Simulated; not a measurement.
# FH₃NO₂Ta: two torsions

A grid of calculations on FH3NO2Ta, SMILES [NH]=[Ta]([OH])([OH])[F], to see where the energy is lowest and how it rises around there.

The runs use an electronic-structure code; RKS PBE0-D4/def2-SVP.

**1. The starting structure**

8 atoms, charge 0, spin multiplicity 1.

Atoms are counted from 1 here; the program's logs count them from 0.

Bond lengths: N1–Ta2 1.781 Å, N1–H6 1.020 Å, Ta2–O3 1.920 Å, Ta2–O4 1.920 Å, Ta2–F5 1.910 Å, O3–H7 0.972 Å, O4–H8 0.972 Å. Angles: Ta2–N1–H6 176.6°, N1–Ta2–O3 108.4°, N1–Ta2–O4 108.4°, N1–Ta2–F5 109.0°, O3–Ta2–O4 109.0°, O3–Ta2–F5 111.0°, O4–Ta2–F5 111.0°, Ta2–O3–H7 130.7°, Ta2–O4–H8 130.6°.

Geometry (Å):

```
atom    x (Å)    y (Å)    z (Å)
  N1  -1.0811   0.6005   0.8271
 Ta2   0.1834   0.2244  -0.3698
  O3   1.8336  -0.0738   0.5655
  O4  -0.3127  -1.3870  -1.2888
  F5   0.3408   1.6870  -1.5877
  H6  -1.8134   0.8690   1.4843
  H7   2.0416  -0.0282   1.5134
  H8  -1.1002  -1.9491  -1.1998
```

This geometry comes from a loose relaxation at PBE in a small basis, which is not shown.

**2. Relaxing the molecule**

File input.yaml:

```yaml
crystal:
  periodic: [false, false, false]
  atoms:
    - { symbol: "N", position_ang: [-1.081144, 0.600521, 0.827116] }
    - { symbol: Ta, position_ang: [0.183407, 0.224387, -0.369827] }
    - { symbol: O, position_ang: [1.83363, -0.073835, 0.565459] }
    - { symbol: O, position_ang: [-0.312687, -1.386998, -1.288772] }
    - { symbol: F, position_ang: [0.340825, 1.687007, -1.587656] }
    - { symbol: H, position_ang: [-1.813376, 0.869048, 1.484316] }
    - { symbol: H, position_ang: [2.041624, -0.028224, 1.513447] }
    - { symbol: H, position_ang: [-1.100179, -1.949106, -1.199782] }
basis:
  gaussian: { orbitals: def2-SVP }
hamiltonian:
  xc: pbe0
  dispersion: d4
output:
  forces: true
relax:
  f_tol: 0.003
  max_steps: 120
```

On the command line:

```sh
$ dft run input.yaml --threads 1 --pin off --max-ram 2560MiB --backend cpu --events-out ev --progress --plain --runs-dir out
```

Output:

```text
Warning: RAYON_NUM_THREADS=1 ignored (pool sized by the plan → 1); use --threads N
The last accepted step is kept in <dir> (removed where the run ends without a failure and the disk answers)
Engine: dft, aarch64-unknown-linux-gnu
Functional definition: PBE0
  parameter a = 0.25
  parameter kappa = 0.804
  parameter beta = 0.06672455060314922
  exchange = (1 - a)*pbe_x(kappa = kappa, mu = beta*pi^2/3) + a*exact_x
  correlation = pbe_c(beta = beta)
1090 factors; integrals over basis functions are off by at most 2.2e-4 eV
mean field evaluation 1: about -9874.2088 eV, gradient 9.6e1 eV
mean field evaluation 2: about -9777.4404 eV, gradient 2.3e2 eV
mean field evaluation 4: about -9890.8976 eV, gradient 1.9e1 eV
mean field evaluation 8: about -9891.6847 eV, gradient 6.9e-1 eV
mean field evaluation 16: about -9891.6855 eV, gradient 2.0e-5 eV
mean field -9891.68553542 eV, -363.5127386014 hartree, gradient 2.0e-5 eV, S^2 0.000000; 0 other end points of the search recorded, 0 dependent functions left out
the calculation of the forces begins
reference -9891.68558284 eV, -363.5127403440 hartree; 24, 24 occupied and 79, 79 virtual orbitals, 1090 factors
relax step   1: F+E_penalty+E_count = -9891.81842782 eV  Δ(F+E_penalty+E_count) = +0.000e0 eV  max|allowed force component| = 5.423e-1 eV/Å  Δτ_max = 0.0000 Å  (29 SCF iters, accepted)
these checks for a lower state are left out or cut short: starts, cluster_reference, orbital_swaps, neighbouring_geometries, increment
1090 factors; integrals over basis functions are off by at most 2.1e-4 eV
mean field -9891.70749784 eV, -363.5135457056 hartree, gradient 2.6e-5 eV, S^2 0.000000; 0 other end points of the search recorded, 0 dependent functions left out
the calculation of the forces begins
reference -9891.70754528 eV, -363.5135474488 hartree; 24, 24 occupied and 79, 79 virtual orbitals, 1090 factors
relax step   2: F+E_penalty+E_count = -9891.84180107 eV  Δ(F+E_penalty+E_count) = -2.337e-2 eV  max|allowed force component| = 2.013e-1 eV/Å  Δτ_max = 0.0212 Å  (31 SCF iters, accepted)
these checks for a lower state are left out or cut short: starts, cluster_reference, orbital_swaps, neighbouring_geometries, increment
1090 factors; integrals over basis functions are off by at most 2.1e-4 eV
mean field evaluation 32: about -9891.7092 eV, gradient 8.6e-6 eV
mean field -9891.70923955 eV, -363.5136097120 hartree, gradient 8.6e-6 eV, S^2 0.000000; 0 other end points of the search recorded, 0 dependent functions left out
the calculation of the forces begins
reference -9891.70928696 eV, -363.5136114545 hartree; 24, 24 occupied and 79, 79 virtual orbitals, 1090 factors
relax step   3: F+E_penalty+E_count = -9891.84343367 eV  Δ(F+E_penalty+E_count) = -1.633e-3 eV  max|allowed force component| = 3.865e-2 eV/Å  Δτ_max = 0.0052 Å  (34 SCF iters, accepted)
these checks for a lower state are left out or cut short: starts, cluster_reference, orbital_swaps, neighbouring_geometries, increment
1090 factors; integrals over basis functions are off by at most 2.1e-4 eV
mean field -9891.71004171 eV, -363.5136391911 hartree, gradient 8.6e-6 eV, S^2 0.000000; 0 other end points of the search recorded, 0 dependent functions left out
the calculation of the forces begins
reference -9891.71008910 eV, -363.5136409325 hartree; 24, 24 occupied and 79, 79 virtual orbitals, 1090 factors
relax step   4: F+E_penalty+E_count = -9891.84418751 eV  Δ(F+E_penalty+E_count) = -7.538e-4 eV  max|allowed force component| = 5.075e-2 eV/Å  Δτ_max = 0.0107 Å  (34 SCF iters, accepted)
these checks for a lower state are left out or cut short: starts, cluster_reference, orbital_swaps, neighbouring_geometries, increment
1090 factors; integrals over basis functions are off by at most 2.1e-4 eV
mean field -9891.71048605 eV, -363.5136555202 hartree, gradient 8.9e-6 eV, S^2 0.000000; 0 other end points of the search recorded, 0 dependent functions left out
the calculation of the forces begins
reference -9891.71053342 eV, -363.5136572609 hartree; 24, 24 occupied and 79, 79 virtual orbitals, 1090 factors
relax step   5: F+E_penalty+E_count = -9891.84463830 eV  Δ(F+E_penalty+E_count) = -4.508e-4 eV  max|allowed force component| = 3.606e-2 eV/Å  Δτ_max = 0.0133 Å  (34 SCF iters, accepted)
these checks for a lower state are left out or cut short: starts, cluster_reference, orbital_swaps, neighbouring_geometries, increment
1090 factors; integrals over basis functions are off by at most 2.1e-4 eV
mean field -9891.71061105 eV, -363.5136601137 hartree, gradient 8.6e-6 eV, S^2 0.000000; 0 other end points of the search recorded, 0 dependent functions left out
the calculation of the forces begins
reference -9891.71065839 eV, -363.5136618534 hartree; 24, 24 occupied and 79, 79 virtual orbitals, 1090 factors
relax step   6: F+E_penalty+E_count = -9891.84474031 eV  Δ(F+E_penalty+E_count) = -1.020e-4 eV  max|allowed force component| = 1.110e-1 eV/Å  Δτ_max = 0.0158 Å  (35 SCF iters, accepted)
these checks for a lower state are left out or cut short: starts, cluster_reference, orbital_swaps, neighbouring_geometries, increment
1090 factors; integrals over basis functions are off by at most 2.1e-4 eV
mean field -9891.71082709 eV, -363.5136680532 hartree, gradient 8.6e-6 eV, S^2 0.000000; 0 other end points of the search recorded, 0 dependent functions left out
the calculation of the forces begins
reference -9891.71087441 eV, -363.5136697923 hartree; 24, 24 occupied and 79, 79 virtual orbitals, 1090 factors
relax step   7: F+E_penalty+E_count = -9891.84496971 eV  Δ(F+E_penalty+E_count) = -2.294e-4 eV  max|allowed force component| = 5.930e-3 eV/Å  Δτ_max = 0.0039 Å  (35 SCF iters, accepted)
these checks for a lower state are left out or cut short: starts, cluster_reference, orbital_swaps, neighbouring_geometries, increment
1090 factors; integrals over basis functions are off by at most 2.1e-4 eV
mean field evaluation 64: about -9891.7108 eV, gradient 4.1e-5 eV
mean field -9891.71083054 eV, -363.5136681799 hartree, gradient 4.1e-5 eV, S^2 0.000000; 0 other end points of the search recorded, 0 dependent functions left out
the calculation of the forces begins
reference -9891.71087786 eV, -363.5136699190 hartree; 24, 24 occupied and 79, 79 virtual orbitals, 1090 factors
relax step   8: F+E_penalty+E_count = -9891.84497234 eV  Δ(F+E_penalty+E_count) = -2.630e-6 eV  max|allowed force component| = 6.536e-4 eV/Å  Δτ_max = 0.0005 Å  (22 SCF iters, accepted)
1090 factors; integrals over basis functions are off by at most 2.1e-4 eV
mean field -9891.71083054 eV, -363.5136681799 hartree, gradient 4.1e-5 eV, S^2 0.000000; 1 other end points of the search recorded, 0 dependent functions left out
the calculation of the forces begins
reference -9891.71087786 eV, -363.5136699190 hartree; 24, 24 occupied and 79, 79 virtual orbitals, 1090 factors
Total energy: -9891.84501966 eV, -363.5185995392 hartree
Atom 0 at    -1.081089     0.611864     0.819474 Å, force    -0.000566     0.000088     0.000531 eV/Å
Atom 1 at     0.173957     0.225057    -0.359425 Å, force     0.000619     0.000084    -0.000654 eV/Å
Atom 2 at     1.807658    -0.068608     0.572774 Å, force     0.000002     0.000475    -0.000288 eV/Å
Atom 3 at    -0.323333    -1.372149    -1.268187 Å, force    -0.000088     0.000439    -0.000310 eV/Å
Atom 4 at     0.339609     1.672152    -1.575826 Å, force     0.000236    -0.000597     0.000143 eV/Å
Atom 5 at    -1.806080     0.869714     1.476109 Å, force    -0.000046    -0.000091     0.000125 eV/Å
Atom 6 at     2.062949    -0.035857     1.497961 Å, force     0.000038    -0.000119     0.000335 eV/Å
Atom 7 at    -1.081571    -1.959372    -1.218578 Å, force    -0.000195    -0.000279     0.000117 eV/Å
Dipole moment:    -0.184544    -0.337786     0.452793 e Å
```

It took 43 s on 1 thread of Arm Neoverse V2, shared host; peak memory 0.22 GiB.

The steps of the relaxation:

```
step  energy from step 1 (eV)  largest force component (eV/Å)
   1                   0.0000                          0.5423
   2                  -0.0234                          0.2013
   3                  -0.0250                          0.0387
   4                  -0.0258                          0.0508
   5                  -0.0262                          0.0361
   6                  -0.0263                          0.1110
   7                  -0.0265                          0.0059
   8                  -0.0265                          0.0007
```

Distances of close pairs at the start and the end, largest changes first:

```
  bond  before (Å)  after (Å)  change (Å)
N1–Ta2       1.781      1.765      -0.017
Ta2–O4       1.920      1.904      -0.016
Ta2–O3       1.920      1.904      -0.016
Ta2–F5       1.910      1.898      -0.012
 O4–H8       0.972      0.960      -0.011
 O3–H7       0.972      0.960      -0.011
 N1–H6       1.020      1.012      -0.008
```

**3. Plan of the scan**

First coordinate, dihedral N1–Ta2–O4–H8: 9 values from −180 to 140 °, periodic. Second coordinate, dihedral N1–Ta2–O3–H7: 9 values from −180 to 140 °, periodic.

Energies count from the relaxed molecule at the same level. Points are written as (first, second).

Of the runs on the grid, 3 are shown in the steps below; the others differ only in the two coordinates.

(Continued in part 2 of 2.)
